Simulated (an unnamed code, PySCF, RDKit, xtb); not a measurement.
**C3H5NSSi: which of the isomers drawn lies lowest?**

Which of a sample of isomers of C3H5NSSi is the most stable in the gas at 298.15 K, and what are its properties? The sample is small against all isomers, and the most stable one of this formula need not be in it.

The funnel: GFN2-xTB relaxations, single points with a density functional, relaxations at B3LYP-D3(BJ)/def2-SVP, harmonic vibrations (at GFN2-xTB), and a last energy at a higher level. All values are calculated.

## 1. Possible bonding patterns

Isomers were taken from a list of plausible structures; this is a sample, not all of them. That gives 3 candidates.

```tsv
label	SMILES	spin
c235	[SiH3]c1cncs1	singlet
c526	[SiH3]c1nccs1	singlet
c563	[SiH3]c1cscn1	singlet
```

Candidates are built by distance geometry, with a force field where one applies, in up to four conformers (letters a to d).

## 2. Search with GFN2-xTB

All 3 starts are relaxed the same way. One of them, c526a (taken from a list of positional isomers, embedded by distance geometry and MMFF94), in full:

start.xyz

```xyz
11
c526a
C      0.507235     0.717573     0.892119
C      1.576332     1.205391     2.753216
C      2.065196    -0.031168     2.566658
N      0.703378     1.677419     1.778190
S      1.365316    -0.779121     1.181806
Si    -0.556412     0.922416    -0.519623
H     -1.248439     2.260341    -0.579986
H      0.126609     0.697322    -1.805443
H     -1.691529    -0.117571    -0.506254
H      1.870069     1.913411     3.545228
H      2.728670    -0.612730     3.204722
```

The run is started by

```bash
$ xtb start.xyz --gfn 2 --opt
```

Output, cut to the lines that bear on the results:

```text
* xtb version 6.7.1
[...]
          :  # basis functions                  41          :
[...]
          :  # electrons                        32          :
[...]
          :  Hamiltonian                  GFN2-xTB          :
[...]
          :  net charge                          0          :
          :  unpaired electrons                  0          :
[...]
   *** convergence criteria satisfied after 13 iterations ***
[...]
   *** GEOMETRY OPTIMIZATION CONVERGED AFTER 6 ITERATIONS ***
[...]
   *** convergence criteria satisfied after 3 iterations ***
[...]
         ::                     SUMMARY                     ::
         :::::::::::::::::::::::::::::::::::::::::::::::::::::
         :: total energy             -16.851694263419 Eh    ::
         :: gradient norm              0.000883839243 Eh/a0 ::
         :: HOMO-LUMO gap              3.275527949107 eV    ::
         ::.................................................::
         :: SCC energy               -17.059368318655 Eh    ::
         :: -> isotropic ES            0.019432572996 Eh    ::
         :: -> anisotropic ES          0.003795027333 Eh    ::
         :: -> anisotropic XC          0.010454930888 Eh    ::
         :: -> dispersion             -0.009268447762 Eh    ::
         :: repulsion energy           0.207674055236 Eh    ::
         :: add. restraining           0.000000000000 Eh    ::
         :: total charge              -0.000000000000 e     ::
         :::::::::::::::::::::::::::::::::::::::::::::::::::::
[...]
        16        2.0000           -0.3863734             -10.5138 (HOMO)
        17                         -0.2659999              -7.2382 (LUMO)
[...]
     #   Z          covCN         q      C6AA      α(0)
     1   6 C        2.914    -0.004    28.131     8.697
     2   6 C        3.175     0.036    26.802     8.455
     3   6 C        2.922    -0.023    28.585     8.768
     4   7 N        1.978    -0.233    26.907     7.693
     5  16 S        2.316    -0.069   143.911    20.191
     6  14 Si       3.682     0.445    98.644    19.028
     7   1 H        0.920    -0.073     4.691     3.387
     8   1 H        0.918    -0.081     4.931     3.473
     9   1 H        0.918    -0.081     4.934     3.474
    10   1 H        0.926     0.039     2.460     2.452
    11   1 H        0.926     0.043     2.415     2.430
[...]
     #   Z sym  total        # sym  WBO       # sym  WBO       # sym  WBO
 ---------------------------------------------------------------------------
     1   6 C    3.900 --     4 N    1.657     5 S    1.155     6 Si   0.861
                             3 C    0.106
     2   6 C    3.980 --     3 C    1.612     4 N    1.272    10 H    0.960
     3   6 C    3.953 --     2 C    1.612     5 S    1.213    11 H    0.970
                             1 C    0.106
     4   7 N    3.146 --     1 C    1.657     2 C    1.272     5 S    0.159
     5  16 S    2.646 --     3 C    1.213     1 C    1.155     4 N    0.159
     6  14 Si   3.616 --     7 H    0.901     9 H    0.899     8 H    0.899
                             1 C    0.861
     7   1 H    0.995 --     6 Si   0.901
     8   1 H    0.993 --     6 Si   0.899
     9   1 H    0.993 --     6 Si   0.899
    10   1 H    0.998 --     2 C    0.960
[...]
molecular dipole:
                 x           y           z       tot (Debye)
 q only:       -0.272      -0.066      -0.422
   full:        0.080      -0.208      -0.016       0.568
molecular quadrupole (traceless):
[...]
          | TOTAL ENERGY              -16.851694263419 Eh   |
          | GRADIENT NORM               0.000883839243 Eh/α |
          | HOMO-LUMO GAP               3.275527949107 eV   |
           -------------------------------------------------
[...]
```

## 3. The minima found

3 of the 3 relaxations converged. 3 distinct structures remain:

```tsv
label	start	SMILES after	spin	energy (kcal/mol)
c235a	drawn	[SiH3]c1cncs1	singlet	0.0
c563a	drawn	[SiH3]c1cscn1	singlet	0.6
c526a	drawn	[SiH3]c1nccs1	singlet	0.6
```

## 4. Second filter: single points

A choice of the minima (the low ones first, few conformers of a pattern, up to a cap) and the lowest that fell apart get a single point at r2SCAN-D4/def2-SVP on the tight-binding geometry, and one at HF/STO-3G for comparison. The lowest singlets are also tried as triplets at the same geometry (label ending in t). The first, c235a:

input.yaml

```yaml
crystal:
  periodic: [false, false, false]
  atoms:
    - {symbol: C, position_ang: [0.556844, 0.705976, 1.037468]}
    - {symbol: C, position_ang: [1.727160, 1.048948, 1.652465]}
    - {symbol: C, position_ang: [1.021459, -0.319295, 3.188208]}
    - {symbol: N, position_ang: [1.971686, 0.470563, 2.847800]}
    - {symbol: S, position_ang: [-0.283454, -0.424388, 2.049470]}
    - {symbol: Si, position_ang: [-0.147874, 1.272609, -0.604585]}
    - {symbol: H, position_ang: [-1.439706, 1.915070, -0.359102]}
    - {symbol: H, position_ang: [0.816792, 2.212599, -1.171895]}
    - {symbol: H, position_ang: [-0.322201, 0.101255, -1.464335]}
    - {symbol: H, position_ang: [2.449387, 1.736274, 1.250702]}
    - {symbol: H, position_ang: [1.004996, -0.883983, 4.098728]}
basis:
  gaussian:
    orbitals: def2-SVP
output: {orbitals: {seedname: orbitals}}
scf:
  lower_state_search: off
hamiltonian:
  xc: {name: r2SCAN}
  dispersion: d4
```

The run is started by

```bash
$ dft run input.yaml --threads 2 --pin off --max-ram 5220MiB --events-out events.jsonl --progress --plain --runs-dir runs
```

Output, cut to the lines that bear on the results:

```text
Warning: RAYON_NUM_THREADS=2 ignored (pool sized by the plan → 2); use --threads N
Functional definition: r2SCAN
  name "r2SCAN"
[...]
1337 factors; their error is unknown
[...]
mean field -23381.49917260 eV, -859.2542460437 hartree, gradient 3.4e-6 eV, S^2 0.000000; 0 other end points of the search recorded, 0 dependent functions left out
reference -23381.49918246 eV, -859.2542464060 hartree; 30, 30 occupied and 87, 87 virtual orbitals, 1337 factors
Total energy: -23381.58020851 eV, -859.2572240586 hartree
Checks for a lower state left out: stability, starts, cluster_reference, orbital_swaps, neighbouring_geometries, increment
```

Run time: 1.4 s. Hardware: 2 threads of Intel Xeon 6975P-C (Granite Rapids), shared host.

Relative energies in kcal/mol, each column from its lowest structure that stays in one piece:

```tsv
label	SMILES	spin	GFN2-xTB	HF/STO-3G	r2SCAN-D4/def2-SVP
c235a	[SiH3]c1cncs1	singlet	0.0	0.0	0.0
c526a	[SiH3]c1nccs1	singlet	0.6	0.5	2.3
c563a	[SiH3]c1cscn1	singlet	0.6	0.4	2.8
c235at	[SiH3]c1cncs1	triplet	–	–	84.9
c526at	[SiH3]c1nccs1	triplet	–	–	86.9
c563at	[SiH3]c1cscn1	triplet	–	–	90.9
```

## 5. Third filter: density-functional geometries

3 candidates are relaxed at B3LYP-D3(BJ)/def2-SVP (chosen among the lowest in one piece). The first, c235a:

input.yaml

```yaml
crystal:
  periodic: [false, false, false]
  atoms:
    - symbol: C
      position_ang: [0.556844, 0.705976, 1.037468]
    - symbol: C
      position_ang: [1.727160, 1.048948, 1.652465]
    - symbol: C
      position_ang: [1.021459, -0.319295, 3.188208]
    - symbol: "N"
      position_ang: [1.971686, 0.470563, 2.847800]
    - symbol: S
      position_ang: [-0.283454, -0.424388, 2.049470]
    - symbol: Si
      position_ang: [-0.147874, 1.272609, -0.604585]
    - symbol: H
      position_ang: [-1.439706, 1.915070, -0.359102]
    - symbol: H
      position_ang: [0.816792, 2.212599, -1.171895]
    - symbol: H
      position_ang: [-0.322201, 0.101255, -1.464335]
    - symbol: H
      position_ang: [2.449387, 1.736274, 1.250702]
    - symbol: H
      position_ang: [1.004996, -0.883983, 4.098728]
basis:
  gaussian: {orbitals: def2-SVP}
scf: {lower_state_search: "off"}
relax: {f_tol: 0.006}
hamiltonian: {xc: {name: B3LYP}, dispersion: d3bj}
```

The run is started by

```bash
$ dft run input.yaml --threads 2 --pin off --max-ram 5220MiB --events-out events.jsonl --progress --plain --runs-dir runs
```

Output, cut to the lines that bear on the results:

```text
Warning: RAYON_NUM_THREADS=2 ignored (pool sized by the plan → 2); use --threads N
[...]
Functional definition: B3LYP
  name "B3LYP"
[...]
1284 factors; integrals over basis functions are off by at most 4.5e-4 eV
[...]
mean field -23386.51115242 eV, -859.4384329047 hartree, gradient 3.1e-6 eV, S^2 0.000000; 0 other end points of the search recorded, 0 dependent functions left out
[...]
reference -23386.51141638 eV, -859.4384426052 hartree; 30, 30 occupied and 87, 87 virtual orbitals, 1284 factors
relax step   1: F+E_penalty+E_count = -23387.09650492 eV  Δ(F+E_penalty+E_count) = +0.000e0 eV  max|allowed force component| = 1.021e0 eV/Å  Δτ_max = 0.0000 Å  (16 SCF iters, accepted)
[...]
relax step   3: F+E_penalty+E_count = -23387.17399128 eV  Δ(F+E_penalty+E_count) = -6.409e-3 eV  max|allowed force component| = 4.737e-2 eV/Å  Δτ_max = 0.0248 Å  (22 SCF iters, accepted)
[...]
Atom 2 at     1.037644    -0.329917     3.222432 Å, force     0.000589     0.000177     0.000518 eV/Å
Atom 3 at     1.992671     0.475364     2.862226 Å, force    -0.001064     0.000717    -0.002317 eV/Å
Atom 4 at    -0.282771    -0.451481     2.091604 Å, force     0.000092    -0.000032    -0.000395 eV/Å
Atom 5 at    -0.145898     1.268926    -0.596588 Å, force    -0.000113    -0.000069    -0.000341 eV/Å
Atom 6 at    -1.459111     1.951893    -0.420224 Å, force    -0.000162     0.000186    -0.000168 eV/Å
Atom 7 at     0.846866     2.224207    -1.161945 Å, force     0.000255     0.000154     0.000141 eV/Å
Atom 8 at    -0.335104     0.125106    -1.533593 Å, force    -0.000170    -0.000031    -0.000190 eV/Å
Atom 9 at     2.428748     1.747339     1.212618 Å, force     0.000093     0.000060    -0.000030 eV/Å
Atom 10 at     1.030548    -0.901306     4.153701 Å, force     0.000109    -0.000029     0.000281 eV/Å
Dipole moment:    -0.206319    -0.071403    -0.090614 e Å
Checks for a lower state left out: stability, starts, cluster_reference, orbital_swaps, neighbouring_geometries, increment
```

Wall time 15 s (2 threads of Intel Xeon 6975P-C (Granite Rapids), shared host).

Energy change by step (eV): 0.0000, -0.0711, -0.0775, -0.0778, -0.0784, -0.0786, -0.0786, -0.0786, -0.0786.

After the run. Bond lengths: C1–C2 1.381 Å, C2–N4 1.369 Å, C3–N4 1.300 Å, C1–S5 1.741 Å, C3–S5 1.743 Å, C1–Si6 1.870 Å, Si6–H7 1.491 Å, Si6–H8 1.489 Å, Si6–H9 1.491 Å, C2–H10 1.092 Å, C3–H11 1.093 Å. Some angles: C1–C2–N4 116.8°, C2–C1–S5 108.0°, C2–C1–Si6 127.6°, S5–C1–Si6 124.4°, C2–N4–C3 110.8°, N4–C3–S5 114.8°, C1–S5–C3 89.5°, C1–C2–H10 123.9°, N4–C2–H10 119.3°, N4–C3–H11 124.4°.

## 6. The relaxed candidates

```tsv
label	spin	r2SCAN-D4/def2-SVP (kcal/mol)	B3LYP-D3(BJ)/def2-SVP, relaxed (kcal/mol)	time
c235a	singlet	0.0	0.0	15 s
c526a	singlet	2.3	1.6	50 s
c563a	singlet	2.8	2.4	13 s
```

c235a: Bond lengths: C1–C2 1.381 Å, C2–N4 1.369 Å, C3–N4 1.300 Å, C1–S5 1.741 Å, C3–S5 1.743 Å, C1–Si6 1.870 Å, Si6–H7 1.491 Å, Si6–H8 1.489 Å, Si6–H9 1.491 Å, C2–H10 1.092 Å, C3–H11 1.093 Å. Some angles: C1–C2–N4 116.8°, C2–C1–S5 108.0°, C2–C1–Si6 127.6°, S5–C1–Si6 124.4°, C2–N4–C3 110.8°, N4–C3–S5 114.8°, C1–S5–C3 89.5°, C1–C2–H10 123.9°, N4–C2–H10 119.3°, N4–C3–H11 124.4°.

c526a: Bond lengths: C2–C3 1.374 Å, C1–N4 1.310 Å, C2–N4 1.367 Å, C1–S5 1.761 Å, C3–S5 1.723 Å, C1–Si6 1.882 Å, Si6–H7 1.488 Å, Si6–H8 1.489 Å, Si6–H9 1.491 Å, C2–H10 1.092 Å, C3–H11 1.089 Å. Some angles: C2–C3–S5 109.8°, C3–C2–N4 115.5°, C1–N4–C2 112.1°, N4–C1–S5 113.2°, N4–C1–Si6 123.3°, S5–C1–Si6 123.5°, C1–S5–C3 89.4°, C2–C3–H11 128.3°, S5–C3–H11 121.8°, C3–C2–H10 124.7°.

c563a: Bond lengths: C1–C2 1.377 Å, C1–N4 1.385 Å, C3–N4 1.297 Å, C2–S5 1.729 Å, C3–S5 1.748 Å, C1–Si6 1.878 Å, Si6–H7 1.490 Å, Si6–H8 1.492 Å, Si6–H9 1.490 Å, C2–H10 1.089 Å, C3–H11 1.093 Å. Some angles: C1–C2–S5 110.7°, C2–C1–N4 114.2°, C2–C1–Si6 126.3°, N4–C1–Si6 119.5°, C1–N4–C3 111.6°, N4–C3–S5 115.0°, C2–S5–C3 88.5°, C1–C2–H10 128.2°, S5–C2–H10 121.1°, N4–C3–H11 124.5°.

## 7. Harmonic analysis of the finalists

The lowest few in one piece go on as finalists. In this search the thermal terms come from GFN2-xTB at its own nearest minimum. The first, c235a:

start.xyz

```xyz
11
c235a
C      0.526123     0.681105     1.046459
C      1.715373     1.044391     1.648233
C      1.037644    -0.329917     3.222432
N      1.992671     0.475364     2.862226
S     -0.282771    -0.451481     2.091604
Si    -0.145898     1.268926    -0.596588
H     -1.459111     1.951893    -0.420224
H      0.846866     2.224207    -1.161945
H     -0.335104     0.125106    -1.533593
H      2.428748     1.747339     1.212618
H      1.030548    -0.901306     4.153701
```

The run is started by

```bash
$ xtb start.xyz --gfn 2 --ohess tight
```

Output, cut to the lines that bear on the results:

```text
* xtb version 6.7.1
[...]
          :  # basis functions                  41          :
[...]
          :  # electrons                        32          :
[...]
          :  Hamiltonian                  GFN2-xTB          :
[...]
          :  net charge                          0          :
          :  unpaired electrons                  0          :
[...]
   *** convergence criteria satisfied after 13 iterations ***
[...]
   *** GEOMETRY OPTIMIZATION CONVERGED AFTER 6 ITERATIONS ***
[...]
   *** convergence criteria satisfied after 3 iterations ***
[...]
         ::                     SUMMARY                     ::
         :::::::::::::::::::::::::::::::::::::::::::::::::::::
         :: total energy             -16.852639155921 Eh    ::
         :: gradient norm              0.000266152757 Eh/a0 ::
         :: HOMO-LUMO gap              3.427134682788 eV    ::
         ::.................................................::
         :: SCC energy               -17.060885220397 Eh    ::
         :: -> isotropic ES            0.018698454525 Eh    ::
         :: -> anisotropic ES          0.004568316088 Eh    ::
         :: -> anisotropic XC          0.010573266661 Eh    ::
         :: -> dispersion             -0.009398220707 Eh    ::
         :: repulsion energy           0.208246064476 Eh    ::
         :: add. restraining           0.000000000000 Eh    ::
         :: total charge              -0.000000000000 e     ::
         :::::::::::::::::::::::::::::::::::::::::::::::::::::
[...]
        16        2.0000           -0.3928774             -10.6907 (HOMO)
        17                         -0.2669326              -7.2636 (LUMO)
[...]
molecular dipole:
                 x           y           z       tot (Debye)
 q only:       -0.363       0.132      -0.583
   full:       -0.366       0.055      -0.459       1.499
molecular quadrupole (traceless):
[...]
          | TOTAL ENERGY              -16.852639155927 Eh   |
          | TOTAL ENTHALPY            -16.777200360943 Eh   |
          | TOTAL FREE ENERGY         -16.816385370803 Eh   |
          | GRADIENT NORM               0.000265857999 Eh/α |
[...]
```

## 8. Thermal terms of the finalists

As xtb prints them, at 298.15 K, with its own treatment of low modes:

```tsv
label	SMILES	spin	lowest mode (cm⁻¹)	zero-point (kcal/mol)	G − E (kcal/mol)
c235a	[SiH3]c1cncs1	singlet	62	42.5	22.7
c526a	[SiH3]c1nccs1	singlet	37i	42.2	23.1
c563a	[SiH3]c1cscn1	singlet	46	42.2	22.5
```

c526a keeps an imaginary mode, a small one that points to a nearly free motion; the harmonic terms are rough for it.

## 9. Energies at the top level

Each finalist gets a single point at CCSD(T)/def2-SVP + MP2/def2-TZVPP - MP2/def2-SVP.

c235a, CCSD(T)/def2-SVP:

input.yaml

```yaml
crystal:
  periodic: [false, false, false]
  atoms:
    - {symbol: C, position_ang: [0.526123, 0.681105, 1.046459]}
    - {symbol: C, position_ang: [1.715373, 1.044391, 1.648233]}
    - {symbol: C, position_ang: [1.037644, -0.329917, 3.222432]}
    - {symbol: N, position_ang: [1.992671, 0.475364, 2.862226]}
    - {symbol: S, position_ang: [-0.282771, -0.451481, 2.091604]}
    - {symbol: Si, position_ang: [-0.145898, 1.268926, -0.596588]}
    - {symbol: H, position_ang: [-1.459111, 1.951893, -0.420224]}
    - {symbol: H, position_ang: [0.846866, 2.224207, -1.161945]}
    - {symbol: H, position_ang: [-0.335104, 0.125106, -1.533593]}
    - {symbol: H, position_ang: [2.428748, 1.747339, 1.212618]}
    - {symbol: H, position_ang: [1.030548, -0.901306, 4.153701]}
basis:
  gaussian:
    orbitals: def2-SVP
magnetization:
  spin_polarized: false
  initial_magnetization: 0
correlation:
  method: ccsd_t
  frozen_orbitals: {"N": 1, C: 1, Si: 5, H: 0, S: 5}
```

The run is started by

```bash
$ dft run input.yaml --threads 2 --pin off --max-ram 5220MiB --events-out events.jsonl --progress --plain --runs-dir runs
```

Output, cut to the lines that bear on the results:

```text
Warning: RAYON_NUM_THREADS=2 ignored (pool sized by the plan → 2); use --threads N
Functional definition: HF
  name "HF"
[...]
1164 factors; integrals over basis functions are off by at most 1.2e-3 eV
[...]
mean field -23321.75489753 eV, -857.0586844309 hartree, gradient 2.8e-6 eV, S^2 0.000000; 0 other end points of the search recorded, 0 dependent functions left out; unrestricted orbitals would lower it
14 core orbitals not correlated: weight in the atoms' cores, before any rotation towards them, 1.000 or more for the frozen orbitals, at most 0.000 for the correlated occupied ones
reference -23321.75489753 eV, -857.0586844309 hartree; 16, 16 occupied and 87, 87 virtual orbitals, 1164 factors
second order -21.37045630 eV of doubles, -0.00000000 eV of singles
cycle   1  -21.67968237 eV  change   -3.1e-1 eV  update   1.3e-1
[...]
cycle  10  -22.56834484 eV  change    2.7e-5 eV  update   2.4e-5
perturbative correction -0.99037017 eV, -0.0363954325 hartree
Total energy: -23345.31361253 eV, -857.9244512387 hartree
```

Wall time 7.5 s (2 threads of Intel Xeon 6975P-C (Granite Rapids), shared host); peak memory 0.61 GiB.

## 10. c235a at MP2/def2-TZVPP

input.yaml

```yaml
crystal:
  periodic: [false, false, false]
  atoms:
    - symbol: C
      position_ang: [0.526123, 0.681105, 1.046459]
    - symbol: C
      position_ang: [1.715373, 1.044391, 1.648233]
    - symbol: C
      position_ang: [1.037644, -0.329917, 3.222432]
    - symbol: "N"
      position_ang: [1.992671, 0.475364, 2.862226]
    - symbol: S
      position_ang: [-0.282771, -0.451481, 2.091604]
    - symbol: Si
      position_ang: [-0.145898, 1.268926, -0.596588]
    - symbol: H
      position_ang: [-1.459111, 1.951893, -0.420224]
    - symbol: H
      position_ang: [0.846866, 2.224207, -1.161945]
    - symbol: H
      position_ang: [-0.335104, 0.125106, -1.533593]
    - symbol: H
      position_ang: [2.428748, 1.747339, 1.212618]
    - symbol: H
      position_ang: [1.030548, -0.901306, 4.153701]
basis:
  gaussian:
    orbitals: def2-TZVPP
magnetization:
  spin_polarized: false
  initial_magnetization: 0
correlation:
  method: mp2
  frozen_orbitals: {"N": 1, C: 1, Si: 5, H: 0, S: 5}
```

The run is started by

```bash
$ dft run input.yaml --threads 2 --pin off --max-ram 5220MiB --events-out events.jsonl --progress --plain --runs-dir runs
```

Output:

```text
Warning: RAYON_NUM_THREADS=2 ignored (pool sized by the plan → 2); use --threads N
[... 2 set-up lines as earlier in the session ...]
  exchange = exact_x
  correlation = 0
1653 factors; integrals over basis functions are off by at most 7.1e-4 eV
mean field evaluation 1: about -23328.9983 eV, gradient 3.6e1 eV
mean field evaluation 2: about -23329.4346 eV, gradient 3.6e1 eV
mean field evaluation 4: about -23333.4760 eV, gradient 5.9e0 eV
mean field evaluation 8: about -23333.6264 eV, gradient 5.8e-1 eV
mean field evaluation 16: about -23333.6298 eV, gradient 2.9e-6 eV
mean field -23333.62976346 eV, -857.4950777050 hartree, gradient 2.9e-6 eV, S^2 0.000000; 0 other end points of the search recorded, 0 dependent functions left out; unrestricted orbitals would lower it
14 core orbitals not correlated: weight in the atoms' cores, before any rotation towards them, 1.000 or more for the frozen orbitals, at most 0.000 for the correlated occupied ones
reference -23333.62976346 eV, -857.4950777050 hartree; 16, 16 occupied and 248, 248 virtual orbitals, 1653 factors
second order -26.46274711 eV of doubles, -0.00000000 eV of singles
Total energy: -23360.09251057 eV, -858.4675657242 hartree
```

Wall time 6.3 s (2 threads of Intel Xeon 6975P-C (Granite Rapids), shared host); peak memory 0.77 GiB.

(Continued in part 2 of 2.)
